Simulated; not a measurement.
# Hf2As: what a guessed cell relaxes into, part 2 of 2

Where does this trial cell of Hf2As go when cell and atoms are let free?

DFT PBE, scalar-relativistic, plane waves, PAW.

### Step 4. Another rough relaxation

The end of the coarse run is made exact in the group found at a tolerance of 0.06 Å and reduced to its primitive cell.

File input.yaml:

```yaml
crystal:
  lattice:
    - [0.0, 3.1668846014, 3.1668846014]
    - [3.1668846014, 0.0, 3.1668846014]
    - [3.1668846014, 3.1668846014, 0.0]
  atoms:
    - { symbol: Hf, position: [0.25, 0.25, 0.25] }
    - { symbol: Hf, position: [0.75, 0.75, 0.75] }
    - { symbol: As, position: [0.5, 0.5, 0.5] }
basis:
  ecutwfc: 420
kpoints:
  mp_grid: { grid: [6, 6, 6] }
hamiltonian:
  xc: pbe
scf:
  occupations: { method: gaussian, width: 0.1 }
  lower_state_search: "off"
output:
  forces: true
  stress: true
  eigenvalues: true
relax:
  adjacent_minimum: "off"
  f_tol: 0.04
  max_steps: 70
  cell: { stress_tol: 0.4 }
```

Command:

```bash
dft run input.yaml --threads 1 --pin off --max-ram 2048MiB --backend cpu --events-out ev --progress --plain --runs-dir out
```

What it wrote, cut to the lines that bear on the results:

```text
Warning: RAYON_NUM_THREADS=1 ignored (pool sized by the plan → 1); use --threads N
[...]
Pseudopotentials: kind: paw
Pseudopotential: Hf, paw, valence charge 26, recommended cutoff 420 eV (normal), Hf.paw
Pseudopotential: As, paw, valence charge 15, recommended cutoff 420 eV (normal), As.paw
Functional definition: PBE
[...]
Crystal: 3 atoms, lattice volume = 63.522 Å³
Basis set: ecut = 420 eV, 1243 PW (Γ), exchange–correlation on 60×60×60 points (8 copies of the dense FFT grid, shifted against one another)
Bands: 41, of which v1, the nominal top of the filled ones, is band 34 counted from 1 (33 counted from 0)
Symmetry: 48 space group operations
Space group: Fm-3m (ITA 225), of the structure as read, at distance tolerance 4.0e-5 Å
k-points: 16 of 216
[...]
SCF iter   1: F=—  HF=-36299.772967 eV  |F-HF|=—  |Δ(HF+E_count)|=         —  Δρ=5.70e-3  dr2=2.56e-2  ethr=1.77e-3  ⟨swp⟩=5.1  Hψ=2083  notcnv=0
[...]
Fermi energy:    17.867130 eV
[...]
--- Forces (eV/Å), atoms counted from 1 ---
  atom   1  Hf     0.00000000    -0.00000000    -0.00000000
  atom   2  Hf     0.00000000     0.00000000     0.00000000
  atom   3  As     0.00000000    -0.00000000    -0.00000000
[...]
--- Stress (GPa, compression-positive) ---
        0.056300       0.000000       0.000000
       -0.000000       0.056300      -0.000000
       -0.000000      -0.000000       0.056300
  P = ⅓ Tr σ = 0.0563 GPa (0.563 kbar)
--- Band table (eV; the first three rows and the last of 16) ---
[...]
--- Relaxed structure (1 steps of the walk, 1 accepted, 1 SCFs on fresh bases) ---
  F+E_penalty+E_count = -36299.76769868 eV   max|allowed force component| = 8.866e-18 eV/Å   (the final SCF, on the basis selected at the relaxed cell)
  cell:  # Å, volume = 63.5224 Å³
    - [0.0, 3.1668846014, 3.1668846014]
    - [3.1668846014, 0.0, 3.1668846014]
    - [3.1668846014, 3.1668846014, 0.0]
  atoms:
    - { symbol: Hf, position: [0.25, 0.25, 0.25] }
    - { symbol: Hf, position: [0.75, 0.75, 0.75] }
    - { symbol: As, position: [0.5, 0.5, 0.5] }
```

It took 6 s on 1 thread of Arm Neoverse V1, shared host; peak memory 0.35 GiB.

The steps of the relaxation:

```
step  energy from step 1 (eV/cell)  largest force component (eV/Å)  pressure (GPa)  volume (Å³)
   1                        0.0000                          0.0000            0.06        63.52
   2                        0.0000                          0.0000            0.06        63.52
```

Step 1 is the start. Step 2 repeats the geometry before it on a plane-wave basis chosen anew for that cell, so its energy need not be comparable with the rows above.

Lengths and angles in the start's conventional setting:

|  | before | after | change |
| --- | --- | --- | --- |
| a (Å) | 6.334 | 6.334 | 0.0 % |
| b (Å) | 6.334 | 6.334 | 0.0 % |
| c (Å) | 6.334 | 6.334 | 0.0 % |
| volume (Å³/atom) | 21.17 | 21.17 | 0.0 % |
| shortest distance (Å) | 2.743 | 2.743 | 0.0 % |
| space group (0.01 Å) | Fm-3m | Fm-3m | same |

The run keeps the 48 symmetry operations of the start, so it could not have lowered the symmetry.

### Step 5. Full relaxation

The end of the coarse run is made exact in the group found at a tolerance of 0.06 Å and reduced to its primitive cell.

Changes to input.yaml since step 4:

```diff
@@ -12,3 +12,3 @@
 kpoints:
-  mp_grid: { grid: [6, 6, 6] }
+  mp_grid: { grid: [12, 12, 12] }
 hamiltonian:
@@ -17,3 +17,2 @@
   occupations: { method: gaussian, width: 0.1 }
-  lower_state_search: "off"
 output:
@@ -24,4 +23,4 @@
   adjacent_minimum: "off"
-  f_tol: 0.04
-  max_steps: 70
-  cell: { stress_tol: 0.4 }
+  f_tol: 0.01
+  max_steps: 80
+  cell: { stress_tol: 0.05 }
```

Command:

```bash
dft run input.yaml --threads 1 --pin off --max-ram 2048MiB --backend cpu --events-out ev --progress --plain --runs-dir out
```

What it wrote:

```text
Warning: RAYON_NUM_THREADS=1 ignored (pool sized by the plan → 1); use --threads N
[... 9 set-up lines as earlier in the session ...]
Crystal: 3 atoms, lattice volume = 63.522 Å³
Basis set: ecut = 420 eV, 1243 PW (Γ), exchange–correlation on 60×60×60 points (8 copies of the dense FFT grid, shifted against one another)
Bands: 41, of which v1, the nominal top of the filled ones, is band 34 counted from 1 (33 counted from 0)
[... 2 set-up lines as earlier in the session ...]
k-points: 72 of 1728
[... 8 set-up lines as earlier in the session ...]
SCF iter   1: F=—  HF=-36299.795318 eV  |F-HF|=—  |Δ(HF+E_count)|=         —  Δρ=5.33e-3  dr2=2.10e-2  ethr=1.77e-3  ⟨swp⟩=5.0  Hψ=9367  notcnv=0
preconditioner: auto → Kerker (q_TF=auto, 2.753 Å⁻¹)  [metal: Δε(μ)=0.040 eV  Ē_g=20.603 eV  σ=0.100 eV  W_gap=0.22  n_scr=14 (ndim 8)  ℏωp=37.0 eV  f_vac=0.003  D(μ)=1.57/eV (n_scr^D=14)]
SCF iter   2: F=—  HF=-36299.792491 eV  |F-HF|=—  |Δ(HF+E_count)|=   2.83e-3  Δρ=3.21e-3  dr2=7.62e-3  ethr=3.14e-5  ⟨swp⟩=1.7  Hψ=3672  notcnv=0
SCF iter   3: F=—  HF=-36299.791555 eV  |F-HF|=—  |Δ(HF+E_count)|=   9.36e-4  Δρ=7.13e-4  dr2=4.55e-4  ethr=1.14e-5  ⟨swp⟩=2.0  Hψ=5055  notcnv=0
SCF iter   4: F=—  HF=-36299.791267 eV  |F-HF|=—  |Δ(HF+E_count)|=   2.89e-4  Δρ=4.31e-4  dr2=9.56e-5  ethr=6.79e-7  ⟨swp⟩=2.0  Hψ=5216  notcnv=0
SCF iter   5: F=—  HF=-36299.791249 eV  |F-HF|=—  |Δ(HF+E_count)|=   1.74e-5  Δρ=1.19e-4  dr2=1.14e-5  ethr=1.43e-7  ⟨swp⟩=2.0  Hψ=4314  notcnv=0
SCF iter   6: F=—  HF=-36299.791237 eV  |F-HF|=—  |Δ(HF+E_count)|=   1.24e-5  Δρ=4.26e-5  dr2=1.94e-6  ethr=1.70e-8  ⟨swp⟩=2.0  Hψ=5003  notcnv=0
SCF iter   7: F=—  HF=-36299.791237 eV  |F-HF|=—  |Δ(HF+E_count)|=   3.55e-7  Δρ=2.33e-5  dr2=8.11e-7  ethr=2.90e-9  ⟨swp⟩=2.0  Hψ=5187  notcnv=0
SCF iter   8: F=-36299.791237 eV  HF=-36299.791237 eV  |F-HF|=2.07e-8  |Δ(HF+E_count)|=   2.88e-7  Δρ=7.79e-6  dr2=7.48e-8  ethr=1.49e-10  ⟨swp⟩=7.3  Hψ=14700  notcnv=0
SCF 1 converged in 8 iterations: F = -36299.791237 eV  dr2 = 7.48e-8
relax step   1: F+E_penalty+E_count = -36299.79123677 eV  Δ(F+E_penalty+E_count) = +0.000e0 eV  max|allowed force component| = 2.120e-18 eV/Å  Δτ_max = 0.0000 Å  P = +0.281 GPa  Ω = 63.522 Å³  (8 SCF iters, dr2 threshold 1.00e-7 eV, accepted)
Crystal: 3 atoms, lattice volume = 63.922 Å³
[... 2 set-up lines as earlier in the session ...]
iter 1 solved again at ethr=3.04e-7 eV; its pass at ethr=3.10e-3 eV (dr2=2.04e-4 eV) is discarded
SCF iter   1: F=—  HF=-36299.790998 eV  |F-HF|=—  |Δ(HF+E_count)|=         —  Δρ=4.27e-4  dr2=1.78e-4  ethr=3.04e-7  ⟨swp⟩=2.2  Hψ=12505  notcnv=0
preconditioner: auto → Kerker (q_TF=auto, 2.750 Å⁻¹)  [metal: Δε(μ)=0.010 eV  Ē_g=20.609 eV  σ=0.100 eV  W_gap=0.05  n_scr=14 (ndim 8)  ℏωp=36.9 eV  f_vac=0.006  D(μ)=1.63/eV (n_scr^D=14)]
SCF iter   2: F=—  HF=-36299.790966 eV  |F-HF|=—  |Δ(HF+E_count)|=   3.14e-5  Δρ=2.61e-4  dr2=7.37e-5  ethr=2.65e-7  ⟨swp⟩=2.0  Hψ=3084  notcnv=0
SCF iter   3: F=—  HF=-36299.790943 eV  |F-HF|=—  |Δ(HF+E_count)|=   2.31e-5  Δρ=6.49e-5  dr2=5.33e-6  ethr=1.10e-7  ⟨swp⟩=2.0  Hψ=3487  notcnv=0
SCF iter   4: F=—  HF=-36299.790942 eV  |F-HF|=—  |Δ(HF+E_count)|=   1.19e-6  Δρ=3.55e-5  dr2=2.04e-6  ethr=7.96e-9  ⟨swp⟩=2.0  Hψ=5219  notcnv=0
SCF iter   5: F=—  HF=-36299.790942 eV  |F-HF|=—  |Δ(HF+E_count)|=   3.98e-7  Δρ=1.42e-5  dr2=3.03e-7  ethr=3.05e-9  ⟨swp⟩=2.0  Hψ=4624  notcnv=0
SCF iter   6: F=—  HF=-36299.790942 eV  |F-HF|=—  |Δ(HF+E_count)|=   3.93e-8  Δρ=9.98e-6  dr2=5.60e-8  ethr=2.95e-10  ⟨swp⟩=4.9  Hψ=11316  notcnv=0
SCF iter   7: F=-36299.790941 eV  HF=-36299.790941 eV  |F-HF|=1.75e-10  |Δ(HF+E_count)|=   8.97e-8  Δρ=3.37e-6  dr2=6.10e-9  ethr=8.35e-11  ⟨swp⟩=4.5  Hψ=10546  notcnv=0
SCF 2 converged in 7 iterations: F = -36299.790941 eV  dr2 = 6.10e-9
relax step   2: F+E_penalty+E_count = -36299.79094144 eV  Δ(F+E_penalty+E_count) = +2.953e-4 eV  max|allowed force component| = 9.252e-18 eV/Å  Δτ_max = 0.0000 Å  P = -0.441 GPa  Ω = 63.922 Å³  energy of the carried Pulay correction = -9.177e-5 eV  (7 SCF iters, dr2 threshold 1.98e-7 eV, rejected (line search))
Crystal: 3 atoms, lattice volume = 63.678 Å³
iter 1 solved again at ethr=1.14e-7 eV; its pass at ethr=3.10e-3 eV (dr2=7.64e-5 eV) is discarded
SCF iter   1: F=—  HF=-36299.791359 eV  |F-HF|=—  |Δ(HF+E_count)|=         —  Δρ=2.60e-4  dr2=6.46e-5  ethr=1.14e-7  ⟨swp⟩=2.2  Hψ=12485  notcnv=0
preconditioner: auto → Kerker (q_TF=auto, 2.752 Å⁻¹)  [metal: Δε(μ)=0.022 eV  Ē_g=20.612 eV  σ=0.100 eV  W_gap=0.13  n_scr=14 (ndim 8)  ℏωp=36.9 eV  f_vac=0.005  D(μ)=1.61/eV (n_scr^D=14)]
SCF iter   2: F=—  HF=-36299.791349 eV  |F-HF|=—  |Δ(HF+E_count)|=   1.01e-5  Δρ=1.57e-4  dr2=2.58e-5  ethr=9.64e-8  ⟨swp⟩=2.0  Hψ=3103  notcnv=0
SCF iter   3: F=—  HF=-36299.791339 eV  |F-HF|=—  |Δ(HF+E_count)|=   9.38e-6  Δρ=4.02e-5  dr2=1.95e-6  ethr=3.85e-8  ⟨swp⟩=2.0  Hψ=5219  notcnv=0
SCF iter   4: F=—  HF=-36299.791336 eV  |F-HF|=—  |Δ(HF+E_count)|=   2.91e-6  Δρ=2.25e-5  dr2=7.69e-7  ethr=2.92e-9  ⟨swp⟩=2.0  Hψ=5224  notcnv=0
SCF iter   5: F=—  HF=-36299.791336 eV  |F-HF|=—  |Δ(HF+E_count)|=   1.09e-7  Δρ=1.02e-5  dr2=1.67e-7  ethr=1.15e-9  ⟨swp⟩=2.0  Hψ=4295  notcnv=0
SCF iter   6: F=—  HF=-36299.791336 eV  |F-HF|=—  |Δ(HF+E_count)|=   7.90e-8  Δρ=6.88e-6  dr2=3.27e-8  ethr=2.50e-10  ⟨swp⟩=2.0  Hψ=5368  notcnv=0
SCF iter   7: F=—  HF=-36299.791336 eV  |F-HF|=—  |Δ(HF+E_count)|=   1.10e-8  Δρ=2.12e-6  dr2=3.62e-9  ethr=4.89e-11  ⟨swp⟩=2.0  Hψ=5361  notcnv=0
SCF iter   8: F=—  HF=-36299.791336 eV  |F-HF|=—  |Δ(HF+E_count)|=  2.40e-10  Δρ=5.34e-7  dr2=1.76e-10  ethr=5.41e-12  ⟨swp⟩=2.0  Hψ=5359  notcnv=0
SCF iter   9: F=-36299.791336 eV  HF=-36299.791336 eV  |F-HF|=2.18e-11  |Δ(HF+E_count)|=  8.00e-11  Δρ=1.80e-7  dr2=1.48e-11  ethr=1.00e-12  ⟨swp⟩=6.3  Hψ=15083  notcnv=0
SCF 3 converged in 9 iterations: F = -36299.791336 eV  dr2 = 1.48e-11
relax step   3: F+E_penalty+E_count = -36299.79133607 eV  Δ(F+E_penalty+E_count) = -9.930e-5 eV  max|allowed force component| = 3.730e-17 eV/Å  Δτ_max = 0.0000 Å  P = -0.002 GPa  Ω = 63.678 Å³  energy of the carried Pulay correction = -3.569e-5 eV  (9 SCF iters, accepted)
[... 1 set-up line as earlier in the session ...]
iter 1 solved again at ethr=2.51e-8 eV; its pass at ethr=3.10e-3 eV (dr2=1.68e-5 eV) is discarded
SCF iter   1: F=—  HF=-36299.791377 eV  |F-HF|=—  |Δ(HF+E_count)|=         —  Δρ=3.36e-6  dr2=1.03e-9  ethr=2.51e-8  ⟨swp⟩=3.8  Hψ=18245  notcnv=0
eigensolver tolerance schedule: the retry pair's looser diagonalisation over-reported the residual by 16279.26 of it (diagonalisation noise at 0.15 of the residual, at the tolerance the schedule requests for it); recorded, not acted on — ethr = c·dr2/N_el stays at c = 1.0e-1
preconditioner: auto → Kerker (q_TF=auto, 2.752 Å⁻¹)  [metal: Δε(μ)=0.021 eV  Ē_g=20.614 eV  σ=0.100 eV  W_gap=0.12  n_scr=14 (ndim 8)  ℏωp=36.9 eV  f_vac=0.005  D(μ)=1.61/eV (n_scr^D=14)]
SCF iter   2: F=—  HF=-36299.791378 eV  |F-HF|=—  |Δ(HF+E_count)|=   7.63e-7  Δρ=2.15e-6  dr2=1.18e-9  ethr=1.54e-12  ⟨swp⟩=3.7  Hψ=8520  notcnv=0
SCF iter   3: F=—  HF=-36299.791378 eV  |F-HF|=—  |Δ(HF+E_count)|=  6.55e-11  Δρ=1.24e-6  dr2=3.01e-10  ethr=1.54e-12  ⟨swp⟩=2.0  Hψ=4806  notcnv=0
SCF iter   4: F=-36299.791378 eV  HF=-36299.791378 eV  |F-HF|=0.00e0  |Δ(HF+E_count)|=  1.67e-10  Δρ=3.34e-7  dr2=2.81e-11  ethr=1.00e-12  ⟨swp⟩=5.7  Hψ=16436  notcnv=0
SCF 4 converged in 4 iterations: F = -36299.791378 eV  dr2 = 2.81e-11
relax step   4: F+E_penalty+E_count = -36299.79137756 eV  Δ(F+E_penalty+E_count) = -4.149e-5 eV  max|allowed force component| = 3.778e-17 eV/Å  Δτ_max = 0.0000 Å  P = -0.002 GPa  Ω = 63.678 Å³  stress off target by 1.74e-3 GPa  SCF on the basis re-selected at this cell (its energy is not comparable with the rows above)  (4 SCF iters)
basis re-selected at this cell: Δ(F+E_penalty+E_count) = -4.149e-5 eV, ΔP = -0.000 GPa vs the last step (what re-selecting the basis moved, of the pressure what is left beyond the Pulay correction that the steps carried, after the strain that the cell walked since its last selection, with what the two solves' SCF thresholds leave and, on support functions, any second-order correction that the steps lacked; it is no measure of the basis error at this ecutwfc). This SCF's stress stands 1.74e-3 GPa from its target on what of the cell is left free (relax.cell.stress_tol is 5.00e-2 GPa) and its largest allowed force component is 3.78e-17 eV/Å (relax.f_tol is 1.00e-2 eV/Å): within both
SCF converged after 4 iterations
Free energy (F): -36299.791378 eV
Harris-Foulkes:  -36299.791378 eV  (|F-HF|=0.00e0)
Internal energy: -36299.783327 eV  (E = F + TS)
E sigma→0 (E₀):  -36299.787352 eV
Entropy (-TS):   -0.008051 eV (-2.684 meV/atom)
Fermi energy:    17.854022 eV
--- Per-component energies (eV) ---
  E_band       = -173.590891
  E_kinetic    = 955.176972
  E_local      = -12402.078356  (includes V_loc(G=0)·N_el)
  E_nonlocal   = -3159.221727
  E_hartree    = 5983.216056
  E_xc         = -679.907505
  E_vxc        = -612.932058  (∫ρ·V_xc dr)
  E_paw        = -15690.339079  (= ΣΔE_a)
  E_vpaw       = 3079.032841  (= ΣTr[D̂ρ^β])
  E_aug_tail   = 0.000004  (compensation charges beyond the density's cutoff)
  E_ewald      = -11306.629694
  E_smearing   = -0.008051  (= −TS)
  E_closure    = -0.000000  (closes the sum)
  Σ components = -36299.791378   (vs F -36299.791378, Δ=0.00e0)
--- Forces (eV/Å), atoms counted from 1 ---
  atom   1  Hf     0.00000000    -0.00000000    -0.00000000
  atom   2  Hf    -0.00000000     0.00000000     0.00000000
  atom   3  As    -0.00000000    -0.00000000     0.00000000
  max |Σ_I F_I| component: 2.31e-18 eV/Å
--- Stress (GPa, compression-positive) ---
       -0.001742      -0.000000      -0.000000
       -0.000000      -0.001742       0.000000
       -0.000000       0.000000      -0.001742
  P = ⅓ Tr σ = -0.0017 GPa (-0.017 kbar)
--- Band table (eV; the first three rows and the last of 72) ---
  k-point 0: bands = ["-44.1943", "-44.1322", "-18.2152", "-18.2152", "-18.2152", "-18.1867", "-18.1867", "-13.0321", "-13.0321", "-13.0321", "-12.7086", "-12.7086", "-12.7086", "4.9182", "5.8265", "5.8330", "5.8330", "5.8330", "5.8559", "5.8559", "5.8559", "5.8628", "5.8628", "5.8628", "5.8717", "5.8717", "5.8717", "5.9476", "13.1701", "13.1701", "13.1701", "16.0807", "16.0807", "16.7839", "21.8364", "21.8364", "21.8364", "22.7798", "22.7798", "22.7798", "23.4546"]
  k-point 1: bands = ["-44.1932", "-44.1333", "-18.2151", "-18.2151", "-18.2148", "-18.1867", "-18.1867", "-13.0292", "-13.0272", "-13.0272", "-12.7164", "-12.7147", "-12.7147", "4.9674", "5.8261", "5.8332", "5.8332", "5.8335", "5.8558", "5.8561", "5.8561", "5.8617", "5.8617", "5.8623", "5.8704", "5.8717", "5.8717", "5.9537", "13.0356", "13.2134", "13.2134", "16.1401", "16.1401", "17.0948", "21.1747", "21.5303", "21.5303", "22.8461", "22.8461", "22.8823", "23.0622"]
  k-point 2: bands = ["-44.1901", "-44.1363", "-18.2148", "-18.2148", "-18.2137", "-18.1867", "-18.1867", "-13.0202", "-13.0127", "-13.0127", "-12.7387", "-12.7323", "-12.7323", "5.1025", "5.8249", "5.8338", "5.8338", "5.8350", "5.8553", "5.8567", "5.8567", "5.8588", "5.8588", "5.8609", "5.8675", "5.8713", "5.8713", "5.9731", "12.7526", "13.3356", "13.3356", "16.3179", "16.3179", "17.8705", "20.2300", "20.9424", "20.9424", "21.7469", "22.0342", "22.0342", "23.4504"]
  k-point 71: bands = ["-44.1628", "-44.1628", "-18.2120", "-18.2105", "-18.2105", "-18.1871", "-18.1866", "-13.1502", "-13.1295", "-12.8860", "-12.8860", "-12.6436", "-12.6425", "5.7299", "5.8104", "5.8104", "5.8214", "5.8280", "5.8364", "5.8364", "5.8437", "5.8569", "5.8584", "5.8727", "5.8727", "5.8961", "5.8972", "6.2887", "12.6889", "12.6889", "14.5301", "15.8373", "17.3823", "17.3823", "19.3099", "19.3099", "19.3514", "20.5451", "21.3257", "23.4407", "23.4407"]
--- Relaxed structure (3 steps of the walk, 2 accepted, 1 SCFs on fresh bases) ---
  F+E_penalty+E_count = -36299.79137756 eV   max|allowed force component| = 3.778e-17 eV/Å   (the final SCF, on the basis selected at the relaxed cell)
  cell:  # Å, volume = 63.6775 Å³
    - [1.273843008223897e-35, 3.169460569363395, 3.169460569363395]
    - [3.169460569363395, -1.502736673764129e-35, 3.169460569363395]
    - [3.169460569363395, 3.169460569363395, -2.2889366554023157e-36]
  atoms:
    - { symbol: Hf, position: [0.24999999999999997, 0.24999999999999997, 0.24999999999999997] }
    - { symbol: Hf, position: [0.75, 0.75, 0.75] }
    - { symbol: As, position: [0.49999999999999994, 0.49999999999999994, 0.49999999999999994] }
```

It took 48 s on 1 thread of Arm Neoverse V1, shared host; peak memory 0.45 GiB.

The steps of the relaxation:

| step | energy from step 1 (eV/cell) | largest force component (eV/Å) | pressure (GPa) | volume (Å³) |
| --- | --- | --- | --- | --- |
| 1 | 0.0000 | 0.0000 | 0.28 | 63.52 |
| 2 | 0.0003 | 0.0000 | -0.44 | 63.92 |
| 3 | -0.0001 | 0.0000 | 0.00 | 63.68 |
| 4 | -0.0001 | 0.0000 | 0.00 | 63.68 |

Step 1 is the start. Step 4 repeats the geometry before it on a plane-wave basis chosen anew for that cell, so its energy need not be comparable with the rows above. Step 2 was tried and not accepted.

Lengths and angles in the start's conventional setting:

|  | before | after | change |
| --- | --- | --- | --- |
| a (Å) | 6.334 | 6.339 | +0.1 % |
| b (Å) | 6.334 | 6.339 | +0.1 % |
| c (Å) | 6.334 | 6.339 | +0.1 % |
| volume (Å³/atom) | 21.17 | 21.23 | +0.2 % |
| shortest distance (Å) | 2.743 | 2.745 | +0.1 % |
| space group (0.01 Å) | Fm-3m | Fm-3m | same |

The run keeps the 48 symmetry operations of the start, so it could not have lowered the symmetry.

### Step 6. Variant: ecutwfc 450 eV

File input.yaml:

```yaml
crystal:
  lattice:
    - [0.0, 3.1694605694, 3.1694605694]
    - [3.1694605694, 0.0, 3.1694605694]
    - [3.1694605694, 3.1694605694, 0.0]
  atoms:
    - { symbol: Hf, position: [0.25, 0.25, 0.25] }
    - { symbol: Hf, position: [0.75, 0.75, 0.75] }
    - { symbol: As, position: [0.5, 0.5, 0.5] }
basis:
  ecutwfc: "450 eV"
kpoints:
  mp_grid: { grid: [12, 12, 12] }
hamiltonian:
  xc: pbe
scf:
  occupations: { method: gaussian, width: 0.1 }
output:
  forces: true
  eigenvalues: true
  stress: true
```

Command:

```bash
dft run input.yaml --threads 1 --pin off --max-ram 2048MiB --backend cpu --events-out ev --progress --plain --runs-dir out
```

What it wrote, cut to the lines that bear on the results:

```text
Warning: RAYON_NUM_THREADS=1 ignored (pool sized by the plan → 1); use --threads N
[...]
[... 4 set-up lines as earlier in the session ...]
[...]
Crystal: 3 atoms, lattice volume = 63.678 Å³
Basis set: ecut = 450 eV, 1411 PW (Γ), exchange–correlation on 64×64×64 points (8 copies of the dense FFT grid, shifted against one another)
Bands: 41, of which v1, the nominal top of the filled ones, is band 34 counted from 1 (33 counted from 0)
[... 2 set-up lines as earlier in the session ...]
k-points: 72 of 1728
[...]
SCF iter   1: F=—  HF=-36299.796677 eV  |F-HF|=—  |Δ(HF+E_count)|=         —  Δρ=5.32e-3  dr2=2.10e-2  ethr=1.77e-3  ⟨swp⟩=5.4  Hψ=9581  notcnv=0
[...]
SCF iter   8: F=-36299.792671 eV  HF=-36299.792671 eV  |F-HF|=1.81e-8  |Δ(HF+E_count)|=   2.94e-7  Δρ=8.05e-6  dr2=7.74e-8  ethr=1.49e-10  ⟨swp⟩=7.7  Hψ=15752  notcnv=0
[...]
SCF converged after 8 iterations
Free energy (F): -36299.792671 eV
[...]
E sigma→0 (E₀):  -36299.788644 eV
Entropy (-TS):   -0.008054 eV (-2.685 meV/atom)
Fermi energy:    17.853819 eV
[...]
--- Forces (eV/Å), atoms counted from 1 ---
  atom   1  Hf     0.00000000     0.00000000    -0.00000000
  atom   2  Hf     0.00000000     0.00000000     0.00000000
  atom   3  As    -0.00000000     0.00000000    -0.00000000
[...]
--- Stress (GPa, compression-positive) ---
       -0.005625      -0.000000       0.000000
       -0.000000      -0.005625      -0.000000
       -0.000000      -0.000000      -0.005625
  P = ⅓ Tr σ = -0.0056 GPa (-0.056 kbar)
--- Band table (eV; the first three rows and the last of 72) ---
[...]
```

It took 13 s on 1 thread of Arm Neoverse V1, shared host; peak memory 0.44 GiB.

| run | ending | energy change | pressure (GPa) | gap (eV) | force (eV/Å) | cycles | time |
| --- | --- | --- | --- | --- | --- | --- | --- |
| step 5 | converged | 0 | 0.0 | 0.00 | 0.00 | - | 48 s |
| variant | converged | -0.4 meV/atom | 0.0 | 0.00 | 0.00 | 8 | 13 s |

Changing the cutoff leaves the energy as it was (-0.4 meV/atom).

### Step 7. Summary of results

What follows sums up all 2 parts. Changes of volume or cell count from the first structure of part 1.

| quantity | value |
| --- | --- |
| symmetry at the end (tolerance 0.05 Å) | space group Fm-3m (No. 225) |
| conventional cell | a = 6.339 Å, b = 6.339 Å, c = 6.339 Å, α = 90.00°, β = 90.00°, γ = 90.00° |
| volume | 21.23 Å³/atom |
| energy over the elements | -0.31 eV/atom |
| gap on the mesh | none (metal) |

The space group Fm-3m (No. 225) is kept, and the volume per atom shrinks by 11.9 % from the first guess. A negative formation energy is needed for stability but isn't enough; other structures and compounds were not set against it here. No finished test with a distortion of lower symmetry is shown, so the end may be a saddle point. The runs treat Hf without spin-orbit coupling.
